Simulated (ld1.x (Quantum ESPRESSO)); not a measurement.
# Sm: generating and testing a TM potential

Task: generate the file, and judge it by its errors in other configurations, its logarithmic derivatives, its ghosts and its cutoff.

Program: ld1.x (Quantum ESPRESSO) 7.5. Reference atom: PBEsol, scalar-relativistic, spherical and spin-unpolarised. All values are calculated.

## (1) The design

Typed settings, in words:

* element: samarium (Sm, Z = 62)
* type: norm-conserving Troullier–Martins (Kleinman–Bylander form)
* frozen core: [Kr] 4d10 5s2
* valence charge: 14
* reference configuration: 4f6 5p6 5d0 6s2 6p0
* partial waves: 6s (bound): rc 3.10 bohr; 5p (bound): rc 1.95 bohr; 5d (bound, empty): rc 3.80 bohr; 4f (bound): rc 0.70 bohr
* local potential: all-electron potential smoothed inside 0.95 bohr (lloc = -1)
* core correction: a·sin(br)/r model core, default radius (core density twice the valence density)

An earlier all-electron run gives the scale for the radii.

All-electron outer shells of the reference configuration (PBEsol, scalar-relativistic, ld1.x):

| shell | level (eV) | outermost node (bohr) | outermost maximum (bohr) |
| --- | --- | --- | --- |
| 4d | -128.69 | 0.28 | 0.59 |
| 5s | -43.30 | 0.69 | 1.27 |
| 5p | -23.25 | 0.74 | 1.43 |
| 6s | -3.60 | 1.70 | 3.66 |
| 4f | -2.51 | – | 0.61 |
| 5d | -1.70 | 0.84 | 2.17 |
| 6p | -1.19 | 2.06 | 4.94 |

## (2) Generating the potential

The input, Sm.in:

```
 &input
   title='Sm', zed=62., rel=1, dft='PBESOL', iswitch=3,
   config='[Xe] 4f6 5d0 6s2 6p0',
   nld=4, rlderiv=4.10, eminld=-4.0, emaxld=5.0, deld=0.02
 /
 &inputp
   pseudotype=2, tm=.true., lloc=-1, rcloc=0.95,
   nlcc=.true.,
   file_pseudopw='Sm.UPF', file_wfcaegen='ae.wfc', file_wfcncgen='nc.wfc', file_beta='beta', file_chi='chi'
 /
4
6S  1  0   2.00   0.00  3.10  3.10  0.0
5P  2  1   6.00   0.00  1.95  1.95  0.0
5D  3  2   0.00   0.00  3.80  3.80  0.0
4F  4  3   6.00   0.00  0.70  0.70  0.0
 &test
   configts(1)='4f6 5p6 5d0 6s2 6p0'
 /
```

The run is started by

```console
$ ld1.x < Sm.in > Sm.out
```

The output, Sm.out (without the banner and most projector matrices):

```text
     Program LD1 v.7.5
     --------------------------- All-electron run ----------------------------

     Sm
     scalar relativistic calculation

     atomic number is 62.00
     dft =PBESOL   lsd =0 sic =0 latt =0  beta=0.20 tr2=1.0E-14
     Exchange-correlation= PBESOL
                           (   1   4  10   8   0   0   0)
     mesh =1259 r(mesh) =  99.27220 a.u. xmin = -7.00 dx = 0.01250
     1 Ry =  13.60569312 eV, c = 137.03599908

     n l     nl                  e(Ry)          e(Ha)          e(eV)
     1 0     1S 1( 2.00)     -3429.4609     -1714.7305    -46660.1929
     2 0     2S 1( 2.00)      -560.4290      -280.2145     -7625.0243
     2 1     2P 1( 6.00)      -499.9710      -249.9855     -6802.4517
     3 0     3S 1( 2.00)      -122.7710       -61.3855     -1670.3848
     3 1     3P 1( 6.00)      -103.8747       -51.9373     -1413.2867
     4 0     4S 1( 2.00)       -24.3776       -12.1888      -331.6737
     4 1     4P 1( 6.00)       -18.1675        -9.0837      -247.1809
     3 2     3D 1(10.00)       -78.2849       -39.1424     -1065.1201
     5 0     5S 1( 2.00)        -3.1824        -1.5912       -43.2991
     5 1     5P 1( 6.00)        -1.7085        -0.8543       -23.2454
     4 2     4D 1(10.00)        -9.4584        -4.7292      -128.6883
     4 3     4F 1( 6.00)        -0.1844        -0.0922        -2.5083
     5 2     5D 1( 0.00)        -0.1249        -0.0624        -1.6991
     6 0     6S 1( 2.00)        -0.2646        -0.1323        -3.6004
     6 1     6P 1( 0.00)        -0.0876        -0.0438        -1.1916

     final scf error:  2.8E-15 reached in  29 iterations

     Etot =  -20847.073605 Ry,  -10423.536802 Ha, -283638.885979 eV

     Ekin =   22284.230085 Ry,   11142.115042 Ha,  303192.396016 eV
     Encl =  -50759.764611 Ry,  -25379.882306 Ha, -690621.780299 eV
     Eh   =    8091.569994 Ry,    4045.784997 Ha,  110091.418222 eV
     Exc  =    -463.109072 Ry,    -231.554536 Ha,   -6300.919916 eV

     normalization and overlap integrals

     s(1S/1S) =  1.000000  <r> =   0.0227  <r2> =    0.0007  r(max) =   0.0144
     s(2S/2S) =  1.000000  <r> =   0.0970  <r2> =    0.0111  r(max) =   0.0819
     s(2P/2P) =  1.000000  <r> =   0.0855  <r2> =    0.0089  r(max) =   0.0662
     s(3S/3S) =  1.000000  <r> =   0.2550  <r2> =    0.0743  r(max) =   0.2341
     s(3P/3P) =  1.000000  <r> =   0.2534  <r2> =    0.0744  r(max) =   0.2283
     s(4S/4S) =  1.000000  <r> =   0.5793  <r2> =    0.3787  r(max) =   0.5408
     s(4P/4P) =  1.000000  <r> =   0.6134  <r2> =    0.4280  r(max) =   0.5615
     s(3D/3D) =  1.000000  <r> =   0.2310  <r2> =    0.0628  r(max) =   0.1869
     s(5S/5S) =  1.000000  <r> =   1.4093  <r2> =    2.2363  r(max) =   1.2654
     s(5P/5P) =  1.000000  <r> =   1.6611  <r2> =    3.1422  r(max) =   1.4339
     s(4D/4D) =  1.000000  <r> =   0.6709  <r2> =    0.5225  r(max) =   0.5903
     s(4F/4F) =  1.000000  <r> =   1.0190  <r2> =    1.4706  r(max) =   0.6129
     s(5D/5D) =  1.000000  <r> =   3.3263  <r2> =   13.9297  r(max) =   2.1660
     s(6S/6S) =  1.000000  <r> =   4.2999  <r2> =   20.9977  r(max) =   3.6615
     s(6P/6P) =  1.000000  <r> =   5.9959  <r2> =   41.4113  r(max) =   4.9425

     ------------------------ End of All-electron run ------------------------

     --------------------- Generating NC pseudopotential ---------------------

      Generating local potential from pseudized AE potential:
      Matching radius rcloc =   0.9500

      Local pseudo, rcloc= 0.949 Estimated cut-off energy=    27.47 Ry

      Computing core charge for nlcc:

       r > 0.95 : true rho core
       r < 0.95 : rho core = a sin(br)/r    a=  24.12  b=   2.77

      Integrated core pseudo-charge :  12.33

      Wfc   6S  rcut= 3.074  Using Troullier-Martins method

      Wfc   5P  rcut= 1.960  Using Troullier-Martins method

      Wfc   5D  rcut= 3.754  Using Troullier-Martins method

      Wfc   4F  rcut= 0.703  Using Troullier-Martins method

     ------------------- End of pseudopotential generation -------------------

     [... the all-electron block is printed once more ...]


     Computing logarithmic derivative in   4.12322

       Warning: n=3, l=1 expected 1 nodes, found 2
       Setting wfc to zero for this iteration
       (This warning will only be printed once per wavefunction)

     Computing logarithmic derivative in   4.12322
     Computing the partial wave expansion
     R is outside the sphere for l=    0 j= 0.00
     R is outside the sphere for l=    1 j= 0.00
     R is outside the sphere for l=    2 j= 0.00
     R is outside the sphere for l=    3 j= 0.00

     ---------------------- Testing the pseudopotential ----------------------

     Sm
     scalar relativistic calculation

     atomic number is 62.00   valence charge is 14.00
     dft =PBESOL   lsd =0 sic =0 latt =0  beta=0.20 tr2=1.0E-14
     mesh =1259 r(mesh) =  99.27220 xmin = -7.00 dx = 0.01250

     n l     nl             e AE (Ry)        e PS (Ry)    De AE-PS (Ry)
     4 3     4F   1( 6.00)       -0.18435       -0.18335       -0.00101
     2 1     5P   1( 6.00)       -1.70850       -1.70851        0.00001
     3 2     5D   1( 0.00)       -0.12488       -0.12488        0.00000
     1 0     6S   1( 2.00)       -0.26463       -0.26463        0.00000
     3 1     6P   1( 0.00)       -0.08758       -0.08758        0.00000

     eps = 7.2E-15  iter =  8

     Etot =  -20847.073605 Ry,  -10423.536802 Ha, -283638.885979 eV
     Etotps =  -144.655869 Ry,     -72.327934 Ha,   -1968.143360 eV

     Ekin =     198.778561 Ry,      99.389281 Ha,    2704.520105 eV
     Encl =    -369.601355 Ry,    -184.800677 Ha,   -5028.682608 eV
     Ehrt =     111.755374 Ry,      55.877687 Ha,    1520.509327 eV
     Ecxc =     -45.922161 Ry,     -22.961080 Ha,    -624.802826 eV
     (Ecc =     -23.460823 Ry,     -11.730412 Ha,    -319.200760 eV)
     Epseu=     -39.666289 Ry,     -19.833145 Ha,    -539.687358 eV

     ---------------------- End of pseudopotential test ----------------------
```

It took 2.4 s on 1 thread of Neoverse-V1, shared host. This counts the later configuration tests of the new file too.

Partial waves on a coarse radial grid (AE all-electron, PS pseudo):

```csv
r (bohr),4f AE,4f PS
0.190,0.2873,0.1766
0.380,0.8075,0.8362
0.570,0.9984,1.0035
0.760,0.9629,0.9629
0.950,0.8499,0.8499
1.140,0.7261,0.7261
1.330,0.6131,0.6131
1.520,0.5161,0.5161
1.710,0.4348,0.4348
1.900,0.3672,0.3672
2.090,0.3114,0.3114
2.280,0.2652,0.2652
2.470,0.2270,0.2270
2.660,0.1954,0.1954
2.850,0.1691,0.1691
3.040,0.1472,0.1472
3.230,0.1288,0.1288
3.420,0.1133,0.1133
3.610,0.1000,0.1000
3.800,0.0887,0.0887
3.990,0.0789,0.0789
4.180,0.0703,0.0703
4.370,0.0629,0.0629
4.560,0.0563,0.0563
4.750,0.0505,0.0505
4.940,0.0454,0.0454
```

[end of part 1 of 2]
